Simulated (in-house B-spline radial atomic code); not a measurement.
# At⁺ in a hard spherical wall

Wanted: the cost of confining At⁺, radius by radius. More than one configuration is followed.

The numbers are computed with in-house B-spline radial atomic code version 1 (non-relativistic PBE, spin-polarised, spherical fractional occupations, point nucleus, basis-set limit), except any that are marked as measured or tabulated.

## (1) What is computed

- element: astatine (Z = 85)
- charge: +1
- electrons: 84
- configuration: [Xe] 4f14 5d10 6s2 6p4
- Hamiltonian: non-relativistic
- nucleus: point

Outer shells as boxes (Hund's rule):

[Xe] 4f14 5d10 6s2 6p4
```
[Xe] core
4f [↑↓][↑↓][↑↓][↑↓][↑↓][↑↓][↑↓]
5d [↑↓][↑↓][↑↓][↑↓][↑↓]
6s [↑↓]
6p [↑↓][↑ ][↑ ]
```

Where spins are not typed, each open shell is filled with up spins first.

The run's settings:

```ini
Z = 85
electrons = 84.0
configuration = [Xe] 4f14 5d10 6s2 6p4
hamiltonian = nr
method = pbe,pbe
spin_polarised = True
```

The reference is known from an earlier run: -21270.294124 hartree in all. Up to eight levels, counted from the top:

```tsv
orbital	occupation	energy (eV)	<r> (bohr)
5p up	3	-118.39	0.9341
5p down	3	-118.27	0.9336
5d up	5	-53.463	1.107
5d down	5	-53.251	1.102
6s up	1	-23.682	2.159
6s down	1	-22.396	2.153
6p up	3	-15.012	2.525
6p down	1	-13.684	2.549
```

## (2) Wall at 4.81 bohr, configuration [Xe] 4f14 5d10 6s2 6p4

Changes to the settings of step 1:

```diff
@@ -6 +6,2 @@
 spin_polarised = True
+wall_radius = 4.81
```

From the run's result record (rounded, not every field):

```text
{
  "status": "converged",
  "iterations": 9,
  "energy [hartree]": {"total": -21270.1801272, "kinetic": 21266.3973166, "nuclear": -50547.5148741, "coulomb": 8394.85201043, "xc": -383.914580195},
  "orbitals [hartree, bohr; first row names the columns]": [
    ["name", "occ", "eps", "<r>"],
    ["1s up", 1.0, -3129.6633, 0.017801],
    ["1s down", 1.0, -3129.6618, 0.017801],
    ["2s up", 1.0, -532.32603, 0.074745],
    ["2s down", 1.0, -532.32546, 0.074745],
    ["2p up", 3.0, -513.40252, 0.063094],
    ["2p down", 3.0, -513.40139, 0.063094],
    ["3s up", 1.0, -129.33583, 0.18739],
    ["3s down", 1.0, -129.33501, 0.18739],
    ["3p up", 3.0, -120.25471, 0.17811],
    ["3p down", 3.0, -120.25366, 0.17811],
    ["3d up", 5.0, -103.30094, 0.15493],
    ["3d down", 5.0, -103.29995, 0.15493],
    ["4s up", 1.0, -30.098534, 0.40654],
    ["4s down", 1.0, -30.096927, 0.40653],
    ["4p up", 3.0, -26.047555, 0.40805],
    ["4p down", 3.0, -26.045814, 0.40804],
    ["4d up", 5.0, -18.543593, 0.4093],
    ["4d down", 5.0, -18.541743, 0.40928],
    ["5s up", 1.0, -5.7021015, 0.88065],
    ["5s down", 1.0, -5.6975545, 0.88055],
    ["5p up", 3.0, -4.2735505, 0.93444],
    ["5p down", 3.0, -4.2688055, 0.93394],
    ["4f up", 7.0, -8.2938374, 0.40953],
    ["4f down", 7.0, -8.2918516, 0.40949],
    ["5d up", 5.0, -1.8896903, 1.1088],
    ["5d down", 5.0, -1.8813327, 1.1043],
    ["6s up", 1.0, -0.81194941, 2.1274],
    ["6s down", 1.0, -0.76184796, 2.119],
    ["6p up", 3.0, -0.482594, 2.3685],
    ["6p down", 1.0, -0.42946342, 2.3696]
  ],
  "sum_r [bohr^k]": {"-1": 594.6766, "1": 48.79712, "2": 63.11057},
  "pressure [GPa]": 19.68831,
  "energy_minus_base [hartree]": 0.113996576
}
```

Run time: 0.11 s. Hardware: 1 thread, shared host.

energy_minus_base is the energy less that of the reference run. pressure is −dE/dV on the wall, from the slope of the orbitals there.

## (3) Wall at 2.46 bohr, configuration [Xe] 4f14 5d10 6s2 6p4

Changes to the settings of step 2:

```diff
@@ -6,2 +6,2 @@
 spin_polarised = True
-wall_radius = 4.81
+wall_radius = 2.46
```

Results of the run:

```text
{
  "status": "converged",
  "iterations": 9,
  "energy [hartree]": {"total": -21262.4992458, "kinetic": 21297.844701, "nuclear": -50668.9889332, "coulomb": 8494.72831404, "xc": -386.083327673},
  "orbitals [hartree, bohr; first row names the columns]": [
    ["name", "occ", "eps", "<r>"],
    ["1s up", 1.0, -3128.2589, 0.017801],
    ["1s down", 1.0, -3128.2536, 0.017801],
    ["2s up", 1.0, -530.97728, 0.074747],
    ["2s down", 1.0, -530.97484, 0.074746],
    ["2p up", 3.0, -512.04637, 0.063096],
    ["2p down", 3.0, -512.04198, 0.063096],
    ["3s up", 1.0, -128.02815, 0.18741],
    ["3s down", 1.0, -128.02497, 0.18741],
    ["3p up", 3.0, -118.94451, 0.17813],
    ["3p down", 3.0, -118.94053, 0.17813],
    ["3d up", 5.0, -101.98569, 0.15495],
    ["3d down", 5.0, -101.98186, 0.15495],
    ["4s up", 1.0, -28.837576, 0.40684],
    ["4s down", 1.0, -28.831521, 0.40681],
    ["4p up", 3.0, -24.787372, 0.40843],
    ["4p down", 3.0, -24.780816, 0.40839],
    ["4d up", 5.0, -17.285045, 0.40988],
    ["4d down", 5.0, -17.278049, 0.40982],
    ["5s up", 1.0, -4.6179913, 0.89113],
    ["5s down", 1.0, -4.602394, 0.89087],
    ["5p up", 3.0, -3.2129759, 0.94822],
    ["5p down", 3.0, -3.1969673, 0.94708],
    ["4f up", 7.0, -7.0390136, 0.41103],
    ["4f down", 7.0, -7.0315366, 0.41089],
    ["5d up", 5.0, -0.87597504, 1.1036],
    ["5d down", 5.0, -0.85360573, 1.0987],
    ["6s up", 1.0, 0.70443915, 1.535],
    ["6s down", 1.0, 0.77806502, 1.5317],
    ["6p up", 3.0, 1.3506398, 1.5433],
    ["6p down", 1.0, 1.426526, 1.5416]
  ],
  "sum_r [bohr^k]": {"-1": 596.1058, "1": 44.39034, "2": 43.88812},
  "pressure [GPa]": 6321.407,
  "energy_minus_base [hartree]": 7.79487802
}
```

It took 0.09 s on 1 thread, shared host.

## (4) Wall at 4.81 bohr, configuration [Xe] 4f14 5d10 6s1 6p4 6d1

The run's settings:

```ini
Z = 85
electrons = 84.0
configuration = [Xe] 4f14 5d10 6s1 6p4 6d1
hamiltonian = nr
method = pbe,pbe
spin_polarised = True
wall_radius = 4.81
```

Results of the run:

```text
{
  "status": "converged",
  "iterations": 9,
  "energy [hartree]": {"total": -21269.4177106, "kinetic": 21266.1129792, "nuclear": -50539.9473998, "coulomb": 8388.30905494, "xc": -383.892344971},
  "orbitals [hartree, bohr; first row names the columns]": [
    ["name", "occ", "eps", "<r>"],
    ["1s up", 1.0, -3129.7469, 0.017801],
    ["1s down", 1.0, -3129.7443, 0.017801],
    ["2s up", 1.0, -532.40627, 0.074745],
    ["2s down", 1.0, -532.40436, 0.074745],
    ["2p up", 3.0, -513.4828, 0.063094],
    ["2p down", 3.0, -513.48043, 0.063094],
    ["3s up", 1.0, -129.41687, 0.18739],
    ["3s down", 1.0, -129.41501, 0.18739],
    ["3p up", 3.0, -120.33573, 0.17811],
    ["3p down", 3.0, -120.33363, 0.17811],
    ["3d up", 5.0, -103.38168, 0.15493],
    ["3d down", 5.0, -103.37953, 0.15493],
    ["4s up", 1.0, -30.18038, 0.40654],
    ["4s down", 1.0, -30.176961, 0.40652],
    ["4p up", 3.0, -26.129432, 0.40805],
    ["4p down", 3.0, -26.125777, 0.40803],
    ["4d up", 5.0, -18.625486, 0.4093],
    ["4d down", 5.0, -18.621528, 0.40926],
    ["5s up", 1.0, -5.7856563, 0.8806],
    ["5s down", 1.0, -5.7749379, 0.88026],
    ["5p up", 3.0, -4.3569708, 0.93429],
    ["5p down", 3.0, -4.3455691, 0.93317],
    ["4f up", 7.0, -8.3758189, 0.40954],
    ["4f down", 7.0, -8.3715614, 0.40946],
    ["5d up", 5.0, -1.9720102, 1.1074],
    ["5d down", 5.0, -1.9532216, 1.0993],
    ["6s up", 1.0, -0.8772303, 2.1107],
    ["6p up", 3.0, -0.54220211, 2.3467],
    ["6p down", 1.0, -0.44070597, 2.3446],
    ["6d up", 1.0, -0.033524042, 2.7626]
  ],
  "sum_r [bohr^k]": {"-1": 594.5876, "1": 49.2985, "2": 65.76421},
  "pressure [GPa]": 29.3504,
  "energy_minus_base [hartree]": 0.876413158
}
```

It took 0.1 s on 1 thread, shared host.

## (5) Wall at 2.46 bohr, configuration [Xe] 4f14 5d10 6s1 6p4 6d1

Changes to the settings of step 4:

```diff
@@ -6,2 +6,2 @@
 spin_polarised = True
-wall_radius = 4.81
+wall_radius = 2.46
```

Results of the run:

```text
{
  "status": "converged",
  "iterations": 9,
  "energy [hartree]": {"total": -21260.6330011, "kinetic": 21299.3431561, "nuclear": -50670.6620092, "coulomb": 8496.92311975, "xc": -386.237267731},
  "orbitals [hartree, bohr; first row names the columns]": [
    ["name", "occ", "eps", "<r>"],
    ["1s up", 1.0, -3128.2245, 0.017801],
    ["1s down", 1.0, -3128.2165, 0.017801],
    ["2s up", 1.0, -530.93487, 0.074747],
    ["2s down", 1.0, -530.92639, 0.074747],
    ["2p up", 3.0, -512.00323, 0.063096],
    ["2p down", 3.0, -511.99375, 0.063096],
    ["3s up", 1.0, -127.9932, 0.18741],
    ["3s down", 1.0, -127.98632, 0.18741],
    ["3p up", 3.0, -118.90914, 0.17813],
    ["3p down", 3.0, -118.90144, 0.17813],
    ["3d up", 5.0, -101.94868, 0.15495],
    ["3d down", 5.0, -101.94018, 0.15495],
    ["4s up", 1.0, -28.81148, 0.40689],
    ["4s down", 1.0, -28.799216, 0.40683],
    ["4p up", 3.0, -24.761506, 0.40848],
    ["4p down", 3.0, -24.748311, 0.4084],
    ["4d up", 5.0, -17.259499, 0.40997],
    ["4d down", 5.0, -17.244905, 0.40985],
    ["5s up", 1.0, -4.6154485, 0.89196],
    ["5s down", 1.0, -4.5805543, 0.89152],
    ["5p up", 3.0, -3.21223, 0.94957],
    ["5p down", 3.0, -3.176668, 0.94746],
    ["4f up", 7.0, -7.0142174, 0.41125],
    ["4f down", 7.0, -6.9985026, 0.41097],
    ["5d up", 5.0, -0.88111966, 1.1069],
    ["5d down", 5.0, -0.83374862, 1.0975],
    ["6s up", 1.0, 0.67486136, 1.537],
    ["6p up", 3.0, 1.3199608, 1.5445],
    ["6p down", 1.0, 1.4703933, 1.5407],
    ["6d up", 1.0, 2.6506998, 1.5084]
  ],
  "sum_r [bohr^k]": {"-1": 596.1254, "1": 44.39209, "2": 43.96383},
  "pressure [GPa]": 6850.934,
  "energy_minus_base [hartree]": 9.66112269
}
```

It took 0.11 s on 1 thread, shared host.

## (6) Wall at 4.81 bohr, configuration [Kr] 4d10 4f14 5s2 5p5 5d10 6s2 6p4 6d1

The run's settings:

```ini
Z = 85
electrons = 84.0
configuration = [Kr] 4d10 4f14 5s2 5p5 5d10 6s2 6p4 6d1
hamiltonian = nr
method = pbe,pbe
spin_polarised = True
wall_radius = 4.81
```

Results of the run:

```text
{
  "status": "converged",
  "iterations": 9,
  "energy [hartree]": {"total": -21265.782852, "kinetic": 21262.3656436, "nuclear": -50509.4037758, "coulomb": 8364.60462107, "xc": -383.349340763},
  "orbitals [hartree, bohr; first row names the columns]": [
    ["name", "occ", "eps", "<r>"],
    ["1s up", 1.0, -3130.1108, 0.017801],
    ["1s down", 1.0, -3130.103, 0.017801],
    ["2s up", 1.0, -532.74536, 0.074744],
    ["2s down", 1.0, -532.74064, 0.074744],
    ["2p up", 3.0, -513.82606, 0.063093],
    ["2p down", 3.0, -513.81877, 0.063093],
    ["3s up", 1.0, -129.74616, 0.18739],
    ["3s down", 1.0, -129.74108, 0.18739],
    ["3p up", 3.0, -120.66623, 0.17811],
    ["3p down", 3.0, -120.65997, 0.17811],
    ["3d up", 5.0, -103.7127, 0.15492],
    ["3d down", 5.0, -103.70634, 0.15492],
    ["4s up", 1.0, -30.501245, 0.40649],
    ["4s down", 1.0, -30.491738, 0.40644],
    ["4p up", 3.0, -26.45044, 0.40798],
    ["4p down", 3.0, -26.440148, 0.40792],
    ["4d up", 5.0, -18.946219, 0.40919],
    ["4d down", 5.0, -18.93503, 0.40908],
    ["4f up", 7.0, -8.695617, 0.4092],
    ["4f down", 7.0, -8.6831014, 0.40888],
    ["5s up", 1.0, -6.049252, 0.875],
    ["5s down", 1.0, -6.0029602, 0.87549],
    ["5p up", 3.0, -4.6075125, 0.9258],
    ["5p down", 2.0, -4.5625414, 0.92644],
    ["5d up", 5.0, -2.1823679, 1.0832],
    ["5d down", 5.0, -2.1400875, 1.0826],
    ["6s up", 1.0, -0.92647916, 2.062],
    ["6s down", 1.0, -0.85725865, 2.048],
    ["6p up", 3.0, -0.57604942, 2.2972],
    ["6p down", 1.0, -0.50097286, 2.292],
    ["6d up", 1.0, -0.051558912, 2.7308]
  ],
  "sum_r [bohr^k]": {"-1": 594.2283, "1": 49.86951, "2": 67.41009},
  "pressure [GPa]": 26.93948,
  "energy_minus_base [hartree]": 4.51127182
}
```

Wall time 0.12 s (1 thread, shared host).

## (7) Wall at 2.46 bohr, configuration [Kr] 4d10 4f14 5s2 5p5 5d10 6s2 6p4 6d1

Changes to the settings of step 6:

```diff
@@ -6,2 +6,2 @@
 spin_polarised = True
-wall_radius = 4.81
+wall_radius = 2.46
```

Results of the run:

```text
{
  "status": "converged",
  "iterations": 9,
  "energy [hartree]": {"total": -21256.6050241, "kinetic": 21298.5382949, "nuclear": -50647.6418351, "coulomb": 8478.32361655, "xc": -385.825100414},
  "orbitals [hartree, bohr; first row names the columns]": [
    ["name", "occ", "eps", "<r>"],
    ["1s up", 1.0, -3128.5064, 0.017801],
    ["1s down", 1.0, -3128.4952, 0.017801],
    ["2s up", 1.0, -531.19821, 0.074746],
    ["2s down", 1.0, -531.18819, 0.074746],
    ["2p up", 3.0, -512.27014, 0.063095],
    ["2p down", 3.0, -512.25716, 0.063096],
    ["3s up", 1.0, -128.24888, 0.18741],
    ["3s down", 1.0, -128.2401, 0.18741],
    ["3p up", 3.0, -119.1658, 0.17813],
    ["3p down", 3.0, -119.15537, 0.17813],
    ["3d up", 5.0, -102.20571, 0.15495],
    ["3d down", 5.0, -102.19436, 0.15495],
    ["4s up", 1.0, -29.061453, 0.40685],
    ["4s down", 1.0, -29.045528, 0.40678],
    ["4p up", 3.0, -25.011616, 0.40843],
    ["4p down", 3.0, -24.994338, 0.40833],
    ["4d up", 5.0, -17.509391, 0.40989],
    ["4d down", 5.0, -17.490285, 0.40971],
    ["4f up", 7.0, -7.2632258, 0.41097],
    ["4f down", 7.0, -7.2421051, 0.41051],
    ["5s up", 1.0, -4.8162792, 0.88656],
    ["5s down", 1.0, -4.7521814, 0.88719],
    ["5p up", 3.0, -3.4006568, 0.94158],
    ["5p down", 2.0, -3.3383613, 0.94181],
    ["5d up", 5.0, -1.0350623, 1.0914],
    ["5d down", 5.0, -0.9726973, 1.0886],
    ["6s up", 1.0, 0.61225688, 1.533],
    ["6s down", 1.0, 0.72124776, 1.5277],
    ["6p up", 3.0, 1.256362, 1.5431],
    ["6p down", 1.0, 1.3705118, 1.5393],
    ["6d up", 1.0, 2.5743958, 1.5141]
  ],
  "sum_r [bohr^k]": {"-1": 595.8546, "1": 44.79474, "2": 45.07389},
  "pressure [GPa]": 7357.822,
  "energy_minus_base [hartree]": 13.6890997
}
```

Wall time 0.1 s (1 thread, shared host).

## (8) Results against the radius

| configuration | radius (bohr) | energy above the free system (eV) | pressure (GPa) | highest level (eV) |
| --- | --- | --- | --- | --- |
| [Xe] 4f14 5d10 6s2 6p4 | 4.81 | 3.102 | 19.7 | -11.686 (6p down) |
| [Xe] 4f14 5d10 6s2 6p4 | 2.46 | 212.11 | 6321 | 38.818 (6p down) |
| [Xe] 4f14 5d10 6s1 6p4 6d1 | 4.81 | 23.848 | 29.4 | -0.912 (6d up) |
| [Xe] 4f14 5d10 6s1 6p4 6d1 | 2.46 | 262.89 | 6851 | 72.129 (6d up) |
| [Kr] 4d10 4f14 5s2 5p5 5d10 6s2 6p4 6d1 | 4.81 | 122.76 | 26.9 | -1.403 (6d up) |
| [Kr] 4d10 4f14 5s2 5p5 5d10 6s2 6p4 6d1 | 2.46 | 372.50 | 7358 | 70.053 (6d up) |

For [Xe] 4f14 5d10 6s2 6p4 the energy above the free reference is 3.102 eV at 4.81 bohr and 212.11 eV at 2.46 bohr, where the electrons press on it with 6321 GPa. Its highest level passes zero between 4.81 and 2.46 bohr; in smaller spheres the level is positive, pushed up by confinement, and the wall keeps the electron in. Of [Xe] 4f14 5d10 6s2 6p4 and [Xe] 4f14 5d10 6s1 6p4 6d1, the first stays lower at every radius that both share. At 2.46 bohr the lowest of all 3 is [Xe] 4f14 5d10 6s2 6p4. A hard wall is a crude model of an atom's surroundings.
